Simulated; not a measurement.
# Ge4As: what a guessed cell relaxes into, part 3 of 3

Where does this trial cell of Ge4As go when cell and atoms are let free?

DFT PBE, scalar-relativistic, plane waves, PAW.

**4. Relaxation on the finer mesh**

The end of the coarse run is made exact in the group found at a tolerance of 0.06 Å and reduced to its primitive cell.

input.yaml

```yaml
crystal:
  lattice:
    - [4.9436901925, 0.0, 0.0]
    - [0.0, 4.9436901925, 0.0]
    - [0.0, 0.0, 4.9436901925]
  atoms:
    - { symbol: Ge, position: [0.5, 0.5, 0.5] }
    - { symbol: Ge, position: [0.0, 0.5, 0.5] }
    - { symbol: Ge, position: [0.5, 0.0, 0.5] }
    - { symbol: Ge, position: [0.5, 0.5, 0.0] }
    - { symbol: As, position: [0.0, 0.0, 0.0] }
basis:
  ecutwfc: 420
kpoints:
  mp_grid: { grid: [8, 8, 8] }
hamiltonian:
  xc: pbe
scf:
  occupations: { method: gaussian, width: 0.1 }
output:
  forces: true
  stress: true
  eigenvalues: true
relax:
  adjacent_minimum: "off"
  f_tol: 0.01
  max_steps: 80
  cell: { stress_tol: 0.05 }
```

Command:

```sh
dft run input.yaml --threads 1 --pin off --max-ram 2560MiB --backend cpu --events-out ev --progress --plain --runs-dir out
```

Output, shortened:

```text
Warning: RAYON_NUM_THREADS=1 ignored (pool sized by the plan → 1); use --threads N
[...]
Pseudopotentials: kind: paw
Pseudopotential: Ge, paw, valence charge 14, recommended cutoff 420 eV (normal), Ge.paw
Pseudopotential: As, paw, valence charge 15, recommended cutoff 420 eV (normal), As.paw
Functional definition: PBE
[...]
Crystal: 5 atoms, lattice volume = 120.824 Å³
[...]
  cell:  # Å, volume = 121.0496 Å³
    - [4.9467632863034074, 8.023937715742243e-36, 0.0]
    - [8.023937715742243e-36, 4.9467632863034074, 0.0]
    - [0.0, 0.0, 4.9467632863034074]
  atoms:
    - { symbol: Ge, position: [0.5, 0.5, 0.5] }
    - { symbol: Ge, position: [2.4348334308410884e-37, 0.5, 0.5] }
    - { symbol: Ge, position: [0.5, 2.1558421002238808e-37, 0.5] }
    - { symbol: Ge, position: [0.5, 0.5, 2.3333820378893774e-37] }
    - { symbol: As, position: [2.43483343084109e-37, -1.3474013126399259e-37, -7.101597506619846e-38] }
```

Run time: 33 s. Hardware: 1 thread of Intel Xeon Platinum 8259CL at 2.50GHz (Skylake/Cascade Lake), shared host; peak memory 0.52 GiB.

Step by step:

| step | energy from step 1 (eV/cell) | largest force component (eV/Å) | pressure (GPa) | volume (Å³) |
| --- | --- | --- | --- | --- |
| 1 | 0.0000 | 0.0000 | 0.11 | 120.82 |
| 2 | -0.0001 | 0.0000 | 0.02 | 121.05 |
| 3 | -0.0001 | 0.0000 | 0.02 | 121.05 |

Step 1 is the start. Step 3 repeats the geometry before it on a plane-wave basis chosen anew for that cell, so its energy need not be comparable with the rows above.

|  | before | after | change |
| --- | --- | --- | --- |
| a (Å) | 4.944 | 4.947 | +0.1 % |
| b (Å) | 4.944 | 4.947 | +0.1 % |
| c (Å) | 4.944 | 4.947 | +0.1 % |
| volume (Å³/atom) | 24.16 | 24.21 | +0.2 % |
| shortest distance (Å) | 2.472 | 2.473 | +0.1 % |
| space group (0.01 Å) | Pm-3m | Pm-3m | same |

The run keeps the 48 symmetry operations of the start, so it could not have lowered the symmetry.

**5. A further run, with the input changed**

input.yaml

```yaml
crystal:
  lattice:
    - [4.9467632863, 0.0, 0.0]
    - [0.0, 4.9467632863, 0.0]
    - [0.0, 0.0, 4.9467632863]
  atoms:
    - { symbol: Ge, position: [0.5, 0.5, 0.5] }
    - { symbol: Ge, position: [0.0, 0.5, 0.5] }
    - { symbol: Ge, position: [0.5, 0.0, 0.5] }
    - { symbol: Ge, position: [0.5, 0.5, 0.0] }
    - { symbol: As, position: [0.0, 0.0, 0.0] }
basis:
  ecutwfc: 420
kpoints:
  mp_grid: { grid: [8, 8, 8] }
hamiltonian:
  xc: pbe
  hubbard: { sites: [{ species: As, l: f, u_eff: 4.0 }] }
scf:
  occupations: { method: gaussian, width: 0.1 }
  max_iter: 75
output:
  forces: true
  eigenvalues: true
  stress: true
```

Command:

```sh
dft run input.yaml --threads 1 --pin off --max-ram 2560MiB --backend cpu --events-out ev --progress --plain --runs-dir out
```

Output:

```text
Error: inconsistent input (hamiltonian.hubbard.sites[].l, hamiltonian.hubbard.sites[].shell): the file of As doesn't list 4f, and it can't be added: PBE doesn't bind the shell 4f of the free atom, whose level lies at +1.10 eV. Type an atom or ion with it (hamiltonian.pseudopotentials.projection_atoms), take another file or name another shell
```

It took 0.21 s on 1 thread of Intel Xeon Platinum 8259CL at 2.50GHz (Skylake/Cascade Lake), shared host; peak memory 0.1 GiB.

**6. What went wrong**

Nothing was computed: the input was turned down at the start. Its message: «inconsistent input (hamiltonian.hubbard.sites[].l, hamiltonian.hubbard.sites[].shell): the file of As doesn't list 4f, and it can't be added: PBE doesn't bind the shell 4f of the free atom, whose level lies at +1.10 eV ...»

The suspect setting: hamiltonian.hubbard.sites is [{species: As, l: f, u_eff: 4.0}]. There is no such shell to put a U on.

The cure: delete hamiltonian.hubbard.sites.

**7. What came out**

This closing draws on all 3 parts. Changes of volume or cell count from the first structure of part 1.

| quantity | value |
| --- | --- |
| symmetry at the end (tolerance 0.05 Å) | space group Pm-3m (No. 221) |
| conventional cell | a = 4.947 Å, b = 4.947 Å, c = 4.947 Å, α = 90.00°, β = 90.00°, γ = 90.00° |
| volume | 24.21 Å³/atom |
| energy over the elements | +0.78 eV/atom |
| gap on the mesh | none (metal) |

The space group Pm-3m (No. 221) is kept, and the volume per atom grows by 28.4 % from the first guess. The formation energy is positive, so the separate elements lie lower. No finished test with a distortion of lower symmetry is shown, so the end may be a saddle point.
